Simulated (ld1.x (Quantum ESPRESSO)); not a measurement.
# S: related potentials compared, part 2 of 2

One potential is built and tested. Then a few of its settings are changed, to learn what that costs or gains.

ld1.x (Quantum ESPRESSO) 7.5; first potential PBE, scalar-relativistic. The steps go on from the part before.

## (5) Plane-wave convergence, by spherical Bessel functions

A separate test, outside the generator: the pseudo-atom's Hamiltonian at the reference potential is diagonalised in spherical Bessel functions j_l(qr) that vanish at 20 bohr, with q² up to the cutoff.

All-electron valence levels (Ry): 3s -1.2683, 3p -0.5151. The lowest levels of each channel (Ry) by cutoff; the last column sums, over occupied levels, occupation times the distance from the level at 400 Ry. A positive value at high cutoff is not a bound level.

| cutoff (Ry) | s #1 | p #1 | d #1 | f #1 | Σ f·Δε (mRy) |
| --- | --- | --- | --- | --- | --- |
| 8 | -1.2586 | -0.4948 | 0.0706 | 0.1174 | 101.1 |
| 12 | -1.2647 | -0.5134 | 0.0705 | 0.1174 | 14.3 |
| 15 | -1.2668 | -0.5149 | 0.0704 | 0.1174 | 4.2 |
| 18 | -1.2679 | -0.5149 | 0.0704 | 0.1174 | 1.8 |
| 25 | -1.2680 | -0.5150 | 0.0703 | 0.1174 | 1.3 |
| 35 | -1.2683 | -0.5150 | 0.0702 | 0.1174 | 0.8 |
| 45 | -1.2683 | -0.5151 | 0.0702 | 0.1174 | 0.4 |
| 400 | -1.2684 | -0.5152 | 0.0702 | 0.1174 | 0.0 |

The sum stays within 10 mRy from 15 Ry and within 1 mRy from 35 Ry. The sum leaves out empty levels, which can need more. Ghost test: no level below the all-electron spectrum of its channel (s, p, d, f tested).

## (6) Variant: waves 3p channel at 1.18 Ry: rcut 1.20, rcutus 1.35 bohr

S.in reads:

```
 &input
   title='S', zed=16., rel=1, dft='PBE', iswitch=3,
   config='[Ne] 3s2 3p4 3d-2',
   nld=3, rlderiv=1.65, eminld=-3.0, emaxld=5.0, deld=0.02
 /
 &inputp
   pseudotype=3, lpaw=.true., tm=.true., lloc=-1, rcloc=1.35,
   nlcc=.true., new_core_ps=.true.,
   which_augfun='PSQ', rmatch_augfun=0.90,
   file_pseudopw='S.UPF', file_wfcaegen='ae.wfc', file_wfcncgen='nc.wfc', file_beta='beta', file_chi='chi', file_wfcusgen='us.wfc'
 /
6
3S  1  0   2.00   0.00  1.20  1.50  0.0
3S  1  0   0.00   1.05  1.20  1.50  0.0
3P  2  1   4.00   0.00  1.20  1.35  0.0
3P  2  1   0.00   1.18  1.20  1.35  0.0
3D  3  2  -2.00   0.05  1.45  1.50  0.0
3D  3  2  -2.00   2.20  1.45  1.50  0.0
 &test
   configts(1)='3s2 3p4'
 /
```

Launch:

```sh
$ ld1.x < S.in > S.out
```

The output, S.out (without the banner and most projector matrices):

```text
     Program LD1 v.7.5
     [... all-electron run as in step 2 ...]


     --------------------- Generating PAW atomic setup --------------------

      Generating local potential from pseudized AE potential:
      Matching radius rcloc =   1.3500

      Local pseudo, rcloc= 1.353 Estimated cut-off energy=    13.24 Ry

      Computing core charge for nlcc:

       r > 0.87 : true rho core
      Core charge pseudized with two Bessel functions
      Integrated core pseudo-charge :   4.95
      Wfc-us  3S rcutus= 1.495  Estimated cut-off energy=    20.25 Ry
      Wfc-us  3S rcutus= 1.495  Estimated cut-off energy=    24.94 Ry
      Wfc-us  3P rcutus= 1.353  Estimated cut-off energy=    39.67 Ry
      Wfc-us  3P rcutus= 1.353  Estimated cut-off energy=    42.31 Ry
      Wfc-us  3D rcutus= 1.495  Estimated cut-off energy=    47.51 Ry
      Wfc-us  3D rcutus= 1.495  Estimated cut-off energy=    51.56 Ry

     Required augmentation: PSQ   radius:    0.900000

     Q pseudized with Bessel functions
     Expected ecutrho=     488.9476 due to l1=  2   l2=  2

     Estimated PAW energy =  -65.992128 Ryd

     The PAW screened D coefficients
     2.00635     1.82957     0.00000     0.00000     0.00000     0.00000
     1.82957     1.67971     0.00000     0.00000     0.00000     0.00000
     0.00000     0.00000     0.43628     0.51913     0.00000     0.00000
     0.00000     0.00000     0.51913     0.61606     0.00000     0.00000
     0.00000     0.00000     0.00000     0.00000    -0.11337    -0.13346
     0.00000     0.00000     0.00000     0.00000    -0.13346    -0.13513

     The PAW descreened D coefficients (US)
     1.18972     1.01231     0.00000     0.00000     0.00000     0.00000
     1.01231     0.86757     0.00000     0.00000     0.00000     0.00000
     0.00000     0.00000     0.55080     0.60939     0.00000     0.00000
     0.00000     0.00000     0.60939     0.67324     0.00000     0.00000
     0.00000     0.00000     0.00000     0.00000    -0.01893     0.02576
     0.00000     0.00000     0.00000     0.00000     0.02576     0.11372

     ------------------- End of pseudopotential generation -------------------

     [... all-electron run as in step 2 ...]


     Computing logarithmic derivative in   1.64244
     Computing logarithmic derivative in   1.64244
     Computing the partial wave expansion
     R is outside the sphere for l=    0 j= 0.00
     R is outside the sphere for l=    0 j= 0.00
     R is outside the sphere for l=    1 j= 0.00
     R is outside the sphere for l=    1 j= 0.00
     R is outside the sphere for l=    2 j= 0.00
     R is outside the sphere for l=    2 j= 0.00

     ---------------------- Testing the pseudopotential ----------------------

     S
     scalar relativistic calculation

     atomic number is 16.00   valence charge is  6.00
     dft = SLA  PW   PBX  PBC   lsd =0 sic =0 latt =0  beta=0.20 tr2=1.0E-14
     mesh =1151 r(mesh) =  99.72449 xmin = -7.00 dx = 0.01250

     n l     nl             e AE (Ry)        e PS (Ry)    De AE-PS (Ry)
     1 0     3S   1( 2.00)       -1.26832       -1.26833        0.00001
     2 1     3P   1( 4.00)       -0.51514       -0.51514        0.00000

     eps = 2.3E-17  iter =  4

     Etot =    -798.093270 Ry,    -399.046635 Ha,  -10858.612115 eV
     Etotps =   -65.992150 Ry,     -32.996075 Ha,    -897.868935 eV

     Ekin =      26.233746 Ry,      13.116873 Ha,     356.928296 eV
     Encl =     -58.142759 Ry,     -29.071380 Ha,    -791.072541 eV
     Ehrt =      16.849500 Ry,       8.424750 Ha,     229.249124 eV
     Ecxc =     -50.932636 Ry,     -25.466318 Ha,    -692.973814 eV
     (Ecc =     -11.057575 Ry,      -5.528788 Ha,    -150.445979 eV)

     ---------------------- End of pseudopotential test ----------------------
```

It took 1.5 s on 1 thread, shared host. This counts the later configuration tests of the new file too.

The test run was repeated on this file; only its results are given.

Energies count from the reference configuration 3s2 3p4; the error is all-electron less pseudo.

| valence configuration | charge | ΔE all-electron (eV) | error AE − PS (meV) |
| --- | --- | --- | --- |
| 3s2 3p3 | +1 | 11.769 | -1.4 |
| 3s2 3p2 | +2 | 34.053 | -8.2 |
| 3s2 3p1 | +3 | 68.094 | -32 |
| 3s1 3p4 | +1 | 22.648 | -2.5 |
| 3s2 3p3.5 | +0.5 | 4.660 | -0.4 |
| 3s2 3p0 | +4 | 114.891 | -97 |
| 3s1 3p5 | 0 | 10.311 | -0.6 |

Against the first potential, the loose cutoff stays at 15 Ry, the largest test error stays at -97 meV and there is no bound ghost.

## (7) All runs side by side

This closing draws on all 2 parts.

Cutoffs, loose and tight: the cutoffs (Ry, on a coarse ladder) from which the occupation-weighted sum of valence levels, in a spherical-Bessel basis at the reference potential, stays within 10 and 1 mRy of its value at 400 Ry; empty and scattering waves don't count. The number of plane waves in a given cell goes as the cutoff to the power 3/2; it is given for the loose cutoff, relative to the first potential. Test errors are all-electron less pseudo. The phase difference is the largest within 1 Ry of zero, over the channels with partial waves.

```tsv
change	outcome	cutoff, loose	cutoff, tight	plane waves, relative	bound ghosts	largest test error (meV)	phase difference near zero (rad)	lowest overlap eigenvalue (Bessel basis)
first potential	generated	15 Ry	35 Ry	1.00	none	-97	0.000	0.431
waves 3p channel at 1.18 Ry: rcut 1.20, rcutus 1.35 bohr	generated	15 Ry	35 Ry	1.00	none	-97	0.000	0.431
```

**Reading.** 

The first potential by itself. The worst unpolarised test, 3s2 3p0, is off by 97 meV on 114.9 eV; by total energies transferability rates as fair. That test lies far up in energy; among those under 40 eV, nearer to bonding, the largest error is 8.4 meV. By its cutoff, 15 Ry for the looser tolerance, it is soft on the atom at that tolerance. The Bessel-basis test finds no level below the valence levels.
